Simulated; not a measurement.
# Bk in [Rn] 5f9.5 7s1.5: an all-electron calculation

What are the levels of neutral berkelium, how large are its shells, and how does its energy divide?

The numbers are computed with a radial shooting solver on a logarithmic mesh, Libxc functionals (Dirac Kohn-Sham, HCTH/407, spin-unpolarised, spherical densities, finite nucleus; open shells are shared between the two j in proportion to 2j + 1), except any that are marked as measured or tabulated.

## 1. The system

* element: berkelium (Z = 97)
* charge: 0
* electrons: 97
* configuration: [Rn] 5f9.5 7s1.5
* nuclear rms radius: 5.8153 fm

In the logs a row gives level, spin channel, occupation and eigenvalue; Etot, Ekin, Encl (electron-nucleus), Eh (Hartree) and Exc are energies, all in hartree; err is the last residual, it the number of iterations.

## 2. Self-consistent calculation

Input:

```text
Z 97
configuration [Rn] 5f9.5 7s1.5
relativity Dirac
functional hcth_407
spin unpolarised
j_filling average
nucleus finite rms 5.8153 fm
c 137.035999084
```

Command:

```
$ python run_ks.py task.json out
```

All runs below come from this command, one after another.

What it wrote:

```text
1s1/2   1   2.0000       -4838.61981682
2s1/2   1   2.0000        -922.86090036
2p1/2   1   2.0000        -892.96878041
2p3/2   1   4.0000        -709.41128782
3s1/2   1   2.0000        -236.91889725
3p1/2   1   2.0000        -222.97258343
3p3/2   1   4.0000        -180.07122171
3d3/2   1   4.0000        -157.89427281
3d5/2   1   6.0000        -149.44851331
4s1/2   1   2.0000         -62.13897086
4p1/2   1   2.0000         -55.68776745
4p3/2   1   4.0000         -44.18707053
4d3/2   1   4.0000         -33.90913925
4d5/2   1   6.0000         -31.83043404
4f5/2   1   6.0000         -18.26947572
4f7/2   1   8.0000         -17.70275174
5s1/2   1   2.0000         -14.01799890
5p1/2   1   2.0000         -11.39733598
5p3/2   1   4.0000          -8.49833899
5d3/2   1   4.0000          -4.64309190
5d5/2   1   6.0000          -4.21098059
5f5/2   1   4.0714          -0.09989488
5f7/2   1   5.4286          -0.04712453
6s1/2   1   2.0000          -1.92433786
6p1/2   1   2.0000          -1.16112742
6p3/2   1   4.0000          -0.72259151
7s1/2   1   1.5000          -0.12608952
Etot -32215.05998827168
Ekin 40607.314013300216
Encl -84229.08072829669
Eh 11952.07198376038
Exc -545.3652570355921
err 1.034631620968544e-08
it 25
```

Residual by iteration: 1.5e+01, 7.9e+00, 2.0e+00, 5.3e+00, 6.5e-01, 7.5e-01, 5.7e-01, 5.8e-01, 2.2e-01, 2.3e-01, 2.2e-01, 1.9e-01, 1.2e-02, 8.2e-03, 1.2e-02, 3.6e-03, 1.0e-03, 2.4e-04, 1.2e-05, 4.4e-06, 6.3e-06, 3.6e-08, 6.0e-08, 1.0e-08, 1.0e-08.

## 3. Shells

Sizes of the orbitals, from the radial functions (bohr):

```tsv
level	occupation	energy (eV)	<r>	outermost maximum (interpolated)	90 % within	nodes
1s1/2	2	-131666	0.01261	0.00737	0.0235	0
2s1/2	2	-25112	0.05204	0.0447	0.0827	1
2p1/2	2	-24299	0.04177	0.0314	0.0712	0
2p3/2	4	-19304.1	0.05269	0.0410	0.0857	0
3s1/2	2	-6446.9	0.1358	0.127	0.201	2
3p1/2	2	-6067.4	0.1270	0.117	0.193	1
3p3/2	4	-4900.0	0.1466	0.136	0.220	1
3d3/2	4	-4296.5	0.1260	0.104	0.196	0
3d5/2	6	-4066.7	0.1317	0.109	0.203	0
4s1/2	2	-1690.9	0.2935	0.281	0.421	3
4p1/2	2	-1515.3	0.2907	0.276	0.422	2
4p3/2	4	-1202.4	0.3286	0.312	0.474	2
4d3/2	4	-922.71	0.3230	0.299	0.478	1
4d5/2	6	-866.15	0.3340	0.309	0.493	1
4f5/2	6	-497.14	0.3183	0.259	0.490	0
4f7/2	8	-481.72	0.3236	0.264	0.498	0
5s1/2	2	-381.45	0.6015	0.575	0.848	4
5p1/2	2	-310.14	0.6212	0.588	0.883	3
5p3/2	4	-231.25	0.7015	0.661	0.997	3
5d3/2	4	-126.34	0.7730	0.704	1.12	2
5d5/2	6	-114.59	0.8010	0.727	1.16	2
6s1/2	2	-52.364	1.336	1.22	1.90	5
6p1/2	2	-31.596	1.498	1.32	2.17	4
6p3/2	4	-19.663	1.781	1.54	2.60	4
7s1/2	1.5	-3.431	4.268	3.45	6.51	6
5f5/2	4.07143	-2.718	1.246	0.888	2.04	1
5f7/2	5.42857	-1.282	1.321	0.907	2.19	1
```

Radial density 4πr²ρ:

```tsv
r (bohr)	4πr²ρ (e/bohr)
0.000717	20.08
0.00117	37.06
0.00189	63.82
0.00308	101.2
0.00501	139.2
0.00816	155.3
0.0133	140.3
0.0217	144.3
0.0353	188.0
0.0575	163.1
0.0936	178.2
0.153	144.0
0.247	135.7
0.402	74.97
0.654	45.19
1.07	21.82
1.74	8.181
2.83	1.485
4.61	0.3791
7.51	0.06052
```

Slater integrals of the outer shells (eV):

```tsv
integral	shells	value
F0	5f7/2, 5f7/2	19.326
F2	5f7/2, 5f7/2	9.253
F4	5f7/2, 5f7/2	5.952
F6	5f7/2, 5f7/2	4.340
F0	5f7/2, 5f5/2	19.783
F2	5f7/2, 5f5/2	9.511
F4	5f7/2, 5f5/2	6.128
F6	5f7/2, 5f5/2	4.472
G0	5f7/2, 5f5/2	19.718
G2	5f7/2, 5f5/2	9.496
```

X-ray form factor f at sin θ/λ (1/Å): 0.05: 95.45, 0.15: 87.33, 0.25: 77.76, 0.4: 65.08, 0.6: 53.00, 1: 37.93, 1.5: 26.67.

## 4. What came out

```
                        quantity                   value
                    total energy     -32215.0600 hartree
exchange-correlation share of it                  1.69 %
                            −T/E                  1.2605
          highest occupied level        5f7/2, -1.282 eV
    most extended occupied level  7s1/2, <r> = 4.27 bohr
 radius at density 0.001 e/bohr³               4.95 bohr
    maxima of the radial density                       4
```

What this shows: 7 principal shells are occupied and 4 maxima appear in the radial density; where shells overlap, one shows as a shoulder or not at all. −T/E is 1.261: with relativity the kinetic term as defined here no longer equals −E. This is not the tabulated ground configuration, so its levels and sizes aren't those of the ground state, and no measured value stands beside it.

Timing: the run behind this took 0.36 s of wall time on one thread (processor not recorded).
